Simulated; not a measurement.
**B2ClFH2: rigid scan of one bond length**

How does the energy of B2ClFH2 change as one bond is stretched? A script is to give a rigid scan of one bond length; the system is B2ClFH2.

All numbers are computed with the Python package of the program. Level of theory: Hartree-Fock/6-31G*.

### 1 The structure

Bond lengths: F1–B2 1.477 Å, B2–B3 1.677 Å, B3–Cl4 1.753 Å, B2–H5 1.181 Å, B3–H6 1.198 Å. Angles: F1–B2–B3 121.2°, F1–B2–H5 117.7°, B3–B2–H5 121.1°, B2–B3–Cl4 119.2°, B2–B3–H6 117.9°, Cl4–B3–H6 122.9°.

No structure file is read: the coordinates are typed or built in the script.

### 2 The code

The input, run_scan.py:

```python
"""Stretching a bond of B2ClFH2, the rest held rigid."""

import dft as az
import matplotlib.pyplot as plt
import numpy as np

molecule = (
    az.Crystal.molecule()
    .atom("F", (0.9614, -1.3052, -1.1535))
    .atom("B", (0.7921, -0.0882, -0.3341))
    .atom("B", (-0.6766, 0.2753, 0.3903))
    .atom("Cl", (-2.0325, -0.8123, 0.1649))
    .atom("H", (1.731, 0.6145, -0.1957))
    .atom("H", (-0.7333, 1.2518, 1.0819))
)

symbols = [site.symbol for site in molecule.cartesian_sites]
start = np.array([site.position_ang for site in molecule.cartesian_sites])
axis = (start[5] - start[2]) / np.linalg.norm(start[5] - start[2])
moving = [5]
lengths, energies = [1.054, 1.102, 1.15, 1.198, 1.246, 1.294, 1.342, 1.414], []
for length in lengths:
    xyz = start.copy()
    xyz[moving] += (length - np.linalg.norm(start[5] - start[2])) * axis
    point = az.Crystal.molecule()
    for symbol, place in zip(symbols, xyz):
        point = point.atom(symbol, place.tolist())
    base = point.calculation().basis(gaussian="6-31G*").functional("HF")
    r = base.run(threads=1).report
    energies.append(r["free_energy_ev"])
    print(f"r = {length:6.3f} A  E = {energies[-1]:.5f} eV  <S^2> = {abs(r['mean_field']['state']['spin_squared']):.3f}")

# quartic fit about the minimum
fit = np.polynomial.Polynomial.fit(lengths, np.array(energies) - min(energies), 4).convert()
roots = [r.real for r in fit.deriv().roots() if abs(r.imag) < 1e-9 and fit.deriv(2)(r.real) > 0]
r_e = min(roots, key=lambda r: abs(r - lengths[int(np.argmin(energies))]))
print(f"minimum of the fit at {r_e:.4f} A, force constant {fit.deriv(2)(r_e):.2f} eV/A^2")
plt.figure(figsize=(4.5, 3))
plt.plot(lengths, np.array(energies) - min(energies), "o-")
plt.xlabel("bond length (A)")
plt.ylabel("E - E(min) (eV)")
plt.tight_layout()
plt.savefig("scan.png", dpi=100)
```

### 3 Launch

Command:

```sh
$ python run_scan.py
```

The log of the run:

```text
r =  1.054 A  E = -16584.87560 eV  <S^2> = 0.000
r =  1.102 A  E = -16585.05620 eV  <S^2> = 0.000
r =  1.150 A  E = -16585.14476 eV  <S^2> = 0.000
r =  1.198 A  E = -16585.16043 eV  <S^2> = 0.000
r =  1.246 A  E = -16585.11856 eV  <S^2> = 0.000
r =  1.294 A  E = -16585.03152 eV  <S^2> = 0.000
r =  1.342 A  E = -16584.90927 eV  <S^2> = 0.000
r =  1.414 A  E = -16584.67705 eV  <S^2> = 0.000
minimum of the fit at 1.1854 A, force constant 26.64 eV/A^2
```

Run time: 4.2 s. Hardware: 1 thread of Intel Xeon Platinum 8488C (Sapphire Rapids), shared host; peak memory 0.21 GiB.

### 4 What each run gave

From the records of these 8 runs:

```tsv
run	distance (Å)	energy from run 4 (eV)	SCF cycles	CPU time (s)
1	1.05	0.2848	12	0.38
2	1.10	0.1042	12	0.37
3	1.15	0.0157	12	0.39
4	1.20	0.0000	12	0.37
5	1.25	0.0419	12	0.37
6	1.29	0.1289	12	0.38
7	1.34	0.2512	12	0.37
8	1.41	0.4834	12	0.38
```

### 5 Results

| quantity | value |
| --- | --- |
| bond length at the fit's minimum | 1.1854 Å |
| runs compared | 8 |
| range of energy | 0.483 eV |
| lowest point, distance (Å) | 1.20 |

**Reading.** The curve has its lowest point inside the range, at 1.20. The ends stand 0.285 and 0.483 eV above it. The rest of the molecule is held rigid at a force-field or estimated start geometry, and the basis set is modest; single-reference methods fail as a bond breaks. The orbitals are restricted, so S² is zero by construction. 
